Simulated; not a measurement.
**Ge3MoRu: from a guess to a relaxed structure**

The task: take a trial cell of Ge3MoRu to zero force and stress.

Computed with an electronic-structure code (DFT PBE, scalar-relativistic, plane waves, PAW, unless a step's input says otherwise).

1 further run of the same task is left out (it didn't finish).

## (1) The starting structure

The structure is hexagonal, space group P-6m2 (No. 187). The conventional cell has a = 4.113 Å, b = 4.113 Å, c = 6.009 Å, α = 90.00°, β = 90.00°, γ = 120.00°. Ge (site symmetry 3m) has 1 Ge at 2.00 Å and 1 Mo at 2.01 Å as nearest neighbours. Around Ge (site symmetry -6m2) lie 6 Ge at 2.58 Å. Mo (site symmetry -6m2) has 2 Ge at 2.01 Å as nearest neighbours. Around Ru (site symmetry -6m2) lie 3 Mo at 2.37 Å.

Structure file:

```cif
data_structure
_symmetry_space_group_name_H-M 'P-6m2'
_symmetry_Int_Tables_number 187
_cell_length_a 4.1128
_cell_length_b 4.1128
_cell_length_c 6.0086
_cell_angle_alpha 90.000
_cell_angle_beta 90.000
_cell_angle_gamma 120.000
_cell_volume 88.02
loop_
_atom_site_label
_atom_site_type_symbol
_atom_site_symmetry_multiplicity
_atom_site_Wyckoff_symbol
_atom_site_fract_x
_atom_site_fract_y
_atom_site_fract_z
_atom_site_occupancy
Ge1 Ge 2 g 0.00000 0.00000 0.66612 1
Ge2 Ge 1 d 0.33333 0.66667 0.50000 1
Mo1 Mo 1 a 0.00000 0.00000 0.00000 1
Ru1 Ru 1 e 0.66667 0.33333 0.00000 1
```

A structure generator made this guess: random cell by space group and Wyckoff sites (P-6m2, No. 187). Its size is a rough estimate.

## (2) A first look at the guess

Contents of input.yaml:

```yaml
crystal:
  lattice:
    - [4.11280635, 0.0, 0.0]
    - [-2.05640318, 3.56179478, 0.0]
    - [0.0, 0.0, 6.00858374]
  atoms:
    - { symbol: Ge, position: [0.33333333, 0.66666667, 0.6661244] }
    - { symbol: Ge, position: [0.33333333, 0.66666667, 0.3338756] }
    - { symbol: Ge, position: [0.66666667, 0.33333333, 0.5] }
    - { symbol: Mo, position: [0.33333333, 0.66666667, 0.0] }
    - { symbol: Ru, position: [0.0, 0.0, 0.0] }
basis:
  ecutwfc: 420
kpoints:
  mp_grid: { grid: [6, 6, 4] }
hamiltonian:
  xc: pbe
scf:
  occupations: { method: gaussian, width: 0.1 }
  lower_state_search: "off"
output:
  forces: true
  stress: true
  eigenvalues: true
```

On the command line:

```bash
$ dft run input.yaml --threads 1 --pin off --max-ram 2560MiB --backend cpu --events-out ev --progress --plain --runs-dir out
```

Log (excerpt; [...] marks lines left out):

```text
Warning: RAYON_NUM_THREADS=1 ignored (pool sized by the plan → 1); use --threads N
[...]
Pseudopotentials: kind: paw
Pseudopotential: Ge, paw, valence charge 14, recommended cutoff 420 eV (normal), Ge.paw
Pseudopotential: Mo, paw, valence charge 14, recommended cutoff 420 eV (normal), Mo.paw
Pseudopotential: Ru, paw, valence charge 16, recommended cutoff 420 eV (normal), Ru.paw
Functional definition: PBE
[...]
Crystal: 5 atoms, lattice volume = 88.020 Å³
Basis set: ecut = 420 eV, 1665 PW (Γ), exchange–correlation on 60×60×90 points (8 copies of the dense FFT grid, shifted against one another)
Bands: 44, of which v1, the nominal top of the filled ones, is band 36 counted from 1 (35 counted from 0)
[...]
SCF converged after 9 iterations
Free energy (F): -23708.378887 eV
[...]
E sigma→0 (E₀):  -23708.370890 eV
Entropy (-TS):   -0.015995 eV (-3.199 meV/atom)
Fermi energy:    14.261030 eV
[...]
--- Forces (eV/Å), atoms counted from 1 ---
  atom   1  Ge    -0.00000000     0.00000000    -2.36564296
  atom   2  Ge    -0.00000000     0.00000000     2.36564296
  atom   3  Ge     0.00000000     0.00000000     0.00000000
  atom   4  Mo     0.00000000    -0.00000000     0.00000000
  atom   5  Ru    -0.00000000     0.00000000     0.00000000
[...]
--- Stress (GPa, compression-positive) ---
       15.764888       0.000000       0.000000
        0.000000      15.764888       0.000000
        0.000000       0.000000     130.859029
  P = ⅓ Tr σ = 54.1296 GPa (541.296 kbar)
--- Band table (eV; the first three rows and the last of 21) ---
[...]
```

Wall time 6.5 s (1 thread of Arm Neoverse V2, shared host); peak memory 0.36 GiB.

From the probe: pressure 54.1 GPa, largest force 2.37 eV/Å, gap on this mesh none (metal). A cheap, loose relaxation comes first.

[end of part 1 of 3]
